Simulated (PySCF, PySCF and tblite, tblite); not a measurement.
# C4H8BNO: a path driven as rotation about a bond, and NMR exchange, part 2 of 2

PySCF and tblite. Atoms count from 0. The steps go on from the part before.

## 7. Shieldings, saddle of leg 1: PBE0/pcSseg-1

The job: settings as JSON, then the geometry in Å.

```
{"job": {"kind": "nmr", "xc": "PBE0", "basis": "pcSseg-1", "pop": false}, "charge": 0, "multiplicity": 1}
C     -3.437317    -0.168705     0.586298
C     -2.198362    -0.603528     0.369744
C     -1.103162     0.238887    -0.031716
C      0.133331    -0.231897    -0.239960
O      1.158727     0.539992    -0.611311
B      2.477355     0.297139    -0.881541
N      3.414804     0.432271     0.135274
H     -4.230295    -0.831486     0.885926
H     -3.697943     0.869940     0.468618
H     -1.966438    -1.654128     0.495424
H     -1.301376     1.291853    -0.168076
H      0.351583    -1.289978    -0.107849
H      2.833860     0.066618    -1.979756
H      4.408615     0.388930    -0.003926
H      3.156619     0.654091     1.082852
```

What it wrote:

```text
coarse grid: 12544 points
cycle   1  E = -311.5551575224  dE =  9.892e-01  |g| = 6.592e-01  |ddm| = 3.425e+00
cycle   2  E = -311.4986766527  dE =  5.648e-02  |g| = 8.727e-01  |ddm| = 1.161e+00
cycle   3  E = -311.6440017785  dE = -1.453e-01  |g| = 9.654e-02  |ddm| = 7.155e-01
cycle   4  E = -311.6457266825  dE = -1.725e-03  |g| = 3.408e-02  |ddm| = 9.134e-02
cycle   5  E = -311.6459303306  dE = -2.036e-04  |g| = 1.674e-02  |ddm| = 3.592e-02
cycle   6  E = -311.6459967160  dE = -6.639e-05  |g| = 2.894e-03  |ddm| = 1.456e-02
cycle   7  E = -311.6459983168  dE = -1.601e-06  |g| = 1.418e-03  |ddm| = 3.330e-03
final grid: 121216 points
cycle   8  E = -311.6931932394  dE = -3.033e-05  |g| = 1.017e-02  |ddm| = 2.837e-02
cycle   9  E = -311.6931717013  dE =  2.154e-05  |g| = 1.481e-02  |ddm| = 1.547e-02
cycle  10  E = -311.6932141622  dE = -4.246e-05  |g| = 1.870e-03  |ddm| = 9.786e-03
cycle  11  E = -311.6932149490  dE = -7.869e-07  |g| = 3.654e-04  |ddm| = 1.745e-03
cycle  12  E = -311.6932149755  dE = -2.645e-08  |g| = 1.502e-04  |ddm| = 3.930e-04
cycle  13  E = -311.6932149811  dE = -5.593e-09  |g| = 3.915e-05  |ddm| = 1.554e-04
cycle  14  E = -311.6932149814  dE = -3.761e-10  |g| = 1.443e-05  |ddm| = 4.527e-05
converged SCF energy = -311.6932149814

GIAO shielding tensors (ppm)
atom      isotropic    diamagn.    paramagn.     s11        s22        s33       span
  0 C       70.145     251.874    -181.729    -35.278     84.151    161.562    196.840
  1 C       45.802     254.773    -208.971    -70.524     48.006    159.923    230.447
  2 C       67.138     255.629    -188.491    -18.500     78.301    141.613    160.113
  3 C       36.346     253.011    -216.665    -57.839     64.614    102.263    160.102
  4 O      168.009     399.000    -230.991     69.450    205.675    228.903    159.452
  5 B       73.561     194.951    -121.390     40.388     77.434    102.863     62.475
  6 N      167.096     318.579    -151.483     73.212    205.227    222.850    149.638
  7 H       26.650      27.861      -1.210     24.060     25.701     30.190      6.129
  8 H       26.450      30.724      -4.274     23.688     25.536     30.126      6.439
  9 H       25.362      31.568      -6.206     23.126     24.299     28.661      5.535
 10 H       25.728      34.355      -8.626     23.228     24.250     29.707      6.478
 11 H       25.003      33.177      -8.174     22.165     23.906     28.939      6.774
 12 H       27.269      29.868      -2.599     24.981     27.148     29.678      4.696
 13 H       28.048      27.860       0.187     23.981     24.794     35.369     11.388
 14 H       28.248      33.000      -4.752     23.686     25.664     35.393     11.707
```

Wall time 15 s (1 thread of Arm Neoverse V1, shared host); peak memory 0.82 GiB.

This run: HOMO -5.88 eV, LUMO -0.23 eV; dipole 2.89 D.

## 8. Shieldings, end: PBE0/pcSseg-1

The job: settings as JSON, then the geometry in Å.

```
{"job": {"kind": "nmr", "xc": "PBE0", "basis": "pcSseg-1", "pop": false}, "charge": 0, "multiplicity": 1}
C     -3.351676     0.091539     0.597013
C     -2.046711    -0.166483     0.588376
C     -1.095576     0.526800    -0.241487
C      0.215338     0.260706    -0.229923
O      1.084302     0.903841    -1.032036
B      2.441972     0.873688    -0.946039
N      3.157003     0.247462     0.077268
H     -4.035765    -0.446010     1.230202
H     -3.778184     0.853501    -0.033836
H     -1.644086    -0.938107     1.232931
H     -1.471621     1.297222    -0.898873
H      0.615091    -0.513010     0.421737
H      3.009711     1.435481    -1.801654
H      4.159251     0.247628     0.117896
H      2.736586    -0.229771     0.856329
```

What it wrote:

```text
coarse grid: 12544 points
cycle   1  E = -311.5657913201  dE =  9.825e-01  |g| = 6.462e-01  |ddm| = 3.441e+00
cycle   2  E = -311.5146349710  dE =  5.116e-02  |g| = 8.465e-01  |ddm| = 1.051e+00
cycle   3  E = -311.6521935580  dE = -1.376e-01  |g| = 9.855e-02  |ddm| = 6.183e-01
cycle   4  E = -311.6540098223  dE = -1.816e-03  |g| = 3.333e-02  |ddm| = 8.811e-02
cycle   5  E = -311.6542171614  dE = -2.073e-04  |g| = 1.391e-02  |ddm| = 3.235e-02
cycle   6  E = -311.6542619962  dE = -4.483e-05  |g| = 2.639e-03  |ddm| = 1.090e-02
cycle   7  E = -311.6542634291  dE = -1.433e-06  |g| = 1.003e-03  |ddm| = 2.437e-03
final grid: 121216 points
cycle   8  E = -311.7020144476  dE = -3.068e-05  |g| = 1.108e-02  |ddm| = 2.878e-02
cycle   9  E = -311.7019873710  dE =  2.708e-05  |g| = 1.642e-02  |ddm| = 1.606e-02
cycle  10  E = -311.7020384613  dE = -5.109e-05  |g| = 2.009e-03  |ddm| = 1.037e-02
cycle  11  E = -311.7020393995  dE = -9.382e-07  |g| = 3.776e-04  |ddm| = 1.837e-03
cycle  12  E = -311.7020394289  dE = -2.944e-08  |g| = 1.493e-04  |ddm| = 4.043e-04
cycle  13  E = -311.7020394345  dE = -5.613e-09  |g| = 3.237e-05  |ddm| = 1.450e-04
cycle  14  E = -311.7020394348  dE = -2.574e-10  |g| = 1.220e-05  |ddm| = 3.645e-05
converged SCF energy = -311.7020394348

GIAO shielding tensors (ppm)
atom      isotropic    diamagn.    paramagn.     s11        s22        s33       span
  0 C       66.065     251.830    -185.766    -41.583     78.271    161.507    203.090
  1 C       46.162     255.305    -209.143    -69.734     48.720    159.501    229.235
  2 C       62.891     254.037    -191.146    -25.239     72.469    141.444    166.683
  3 C       37.768     256.508    -218.740    -59.415     64.590    108.128    167.543
  4 O      154.348     393.729    -239.381     60.711     76.289    326.044    265.333
  5 B       76.418     194.195    -117.777     46.747     80.534    101.974     55.227
  6 N      189.834     320.131    -130.297    113.083    224.435    231.985    118.902
  7 H       26.457      28.343      -1.887     23.833     25.562     29.976      6.142
  8 H       26.275      30.240      -3.965     23.414     25.419     29.990      6.576
  9 H       25.314      32.656      -7.342     23.106     24.024     28.814      5.708
 10 H       25.436      33.361      -7.925     23.060     23.867     29.379      6.319
 11 H       24.731      35.993     -11.262     21.448     22.329     30.416      8.968
 12 H       27.584      29.327      -1.744     24.617     27.650     30.483      5.867
 13 H       28.554      28.237       0.317     23.892     25.168     36.603     12.712
 14 H       28.711      34.253      -5.542     22.466     27.174     36.493     14.027
```

Run time: 15 s. Hardware: 1 thread of Arm Neoverse V1, shared host; peak memory 0.73 GiB.

In short: HOMO -6.21 eV, LUMO -0.60 eV; dipole 2.69 D.

## 9. The path in numbers

The job: settings as JSON, then the geometry in Å.

```
{"job": {"smiles": "C=C/C=C/OBN", "charge": 0, "mult": 1, "motion": "rotation", "what": "boronate", "atoms": [5, 4], "drives": [{"terms": [["t", [6, 5, 4, 3], 0.5], ["t", [12, 5, 4, 3], 0.5]], "by": 180, "n": 12}], "study": "path", "level": {"kind": "nmr", "xc": "PBE0", "basis": "pcSseg-1"}, "fields": [100, 300, 400], "first": 4, "seed": 52, "kind": "path"}, "charge": 0, "multiplicity": 1}
C     -3.484575     0.123787     0.508125
C     -2.293938    -0.292110     0.084905
C     -1.071692     0.448391     0.262593
C      0.114902     0.009880    -0.171733
O      1.248980     0.710941     0.001803
B      2.472752     0.285006    -0.432453
N      3.552533     1.123455    -0.174951
H     -4.378203    -0.456534     0.357854
H     -3.603095     1.063683     1.021333
H     -2.202918    -1.240965    -0.428549
H     -1.131271     1.399605     0.771774
H      0.208647    -0.942921    -0.688510
H      2.623293    -0.737426    -0.997558
H      4.498655     0.925781    -0.442172
H      3.441519     1.999268     0.305627
```

What it wrote:

```text
stationary points (kcal/mol above the start)
  n  kind          group   xTB      DFT    lowest mode
  0  minimum      Cs       0.00     0.00      69.9
  1  saddle       C1       7.82     8.45    -203.6
  2  minimum      C1       0.60     2.74      27.0

GFN2-xTB energies: T/K, barrier G, reaction G (kcal/mol), k forward, k back (1/s)
 150.00     7.28     0.54        153        461
 200.00     7.33     0.50   8.23e+04   1.45e+05
 250.00     7.39     0.47   3.63e+06   4.68e+06
 298.15     7.46     0.44   4.23e+07   4.44e+07
 350.00     7.55     0.41    2.8e+08   2.52e+08
 400.00     7.66     0.38   1.09e+09   8.82e+08
 500.00     7.89     0.32   7.41e+09   5.11e+09

PBE0/pcSseg-1 + D3(BJ) energies: T/K, barrier G, reaction G (kcal/mol), k forward, k back (1/s)
 150.00     7.91     2.67       18.9   7.39e+04
 200.00     7.95     2.64   1.72e+04   6.56e+06
 250.00     8.01     2.61   1.04e+06   9.85e+07
 298.15     8.08     2.58   1.48e+07   5.72e+08
 350.00     8.18     2.55   1.15e+08   2.22e+09
 400.00     8.28     2.52      5e+08   5.92e+09
 500.00     8.51     2.46   3.96e+09   2.35e+10
```

Barriers by level (kcal/mol; entropies in cal/(mol K)). Zero-point and thermal terms come from xTB in every row. ΔG‡ leaves symmetry out; the rate counts equivalent paths (a factor of 2); effective ΔG‡, where given, is the barrier that would give that rate by Eyring's equation alone:

```csv
level,ΔE‡,with zero-point,ΔH‡,ΔS‡,ΔG‡ (298 K),ΔE of reaction,k at 298 K (1/s),effective ΔG‡
GFN2-xTB,7.82,7.27,6.96,-1.7,7.46,0.60,4.2e+07,7.05
PBE0/pcSseg-1 + D3(BJ),8.45,7.89,7.58,-1.7,8.08,2.74,1.5e+07,7.67
```

Sites that the driver pairs across this motion, and where their lines would merge (no couplings; faster rotations or exchange between molecules can average them sooner):

```
nucleus        sites: shielding (ppm)  proton frequency (MHz)  spread (Hz)  coalescence (K)  lines at 298 K
    ¹⁷O    O4: 138.3; O4 (end): 154.3                     400          872        not given               –
    ¹³C      C3: 30.1; C3 (end): 37.8                     400          774        not given               –
    ¹⁵N    N6: 182.3; N6 (end): 189.8                     400          305        not given               –
    ¹³C      C2: 65.4; C2 (end): 62.9                     400          251        not given               –
    ¹¹B      B5: 74.5; B5 (end): 76.4                     400          249        not given               –
    ¹³C      C0: 67.8; C0 (end): 66.1                     400          180        not given               –
     ¹H  H14: 28.49; H14 (end): 28.71                     400           87        not given               –
     ¹H  H12: 27.37; H12 (end): 27.58                     400           85        not given               –
```

A dash: the driver gave no coalescence for this row (it judged the minor form too scarce).

Rows that set an atom against itself at the end compare its shielding in the two forms.

Lines of quadrupolar nuclei are broad, so their coalescence could hardly be seen.

## 10. Summary of results

The summary covers parts 1 to 2.

| quantity | value |
| --- | --- |
| barrier (PBE0/pcSseg-1 + D3(BJ)) | ΔE‡ 8.4, ΔG‡(298 K) 8.1 kcal/mol |
| barrier (GFN2-xTB) | ΔE‡ 7.8 kcal/mol |
| rate at 298 K | 1.5e+07 s⁻¹ |
| end of the path | 2.7 kcal/mol from the start |

**Reading.** DFT puts the top 8.4 kcal/mol above the start (xTB: 7.8); the rate from the DFT barrier is 1.5e+07 s⁻¹ at 298 K. An error of 1.4 kcal/mol changes that rate tenfold.
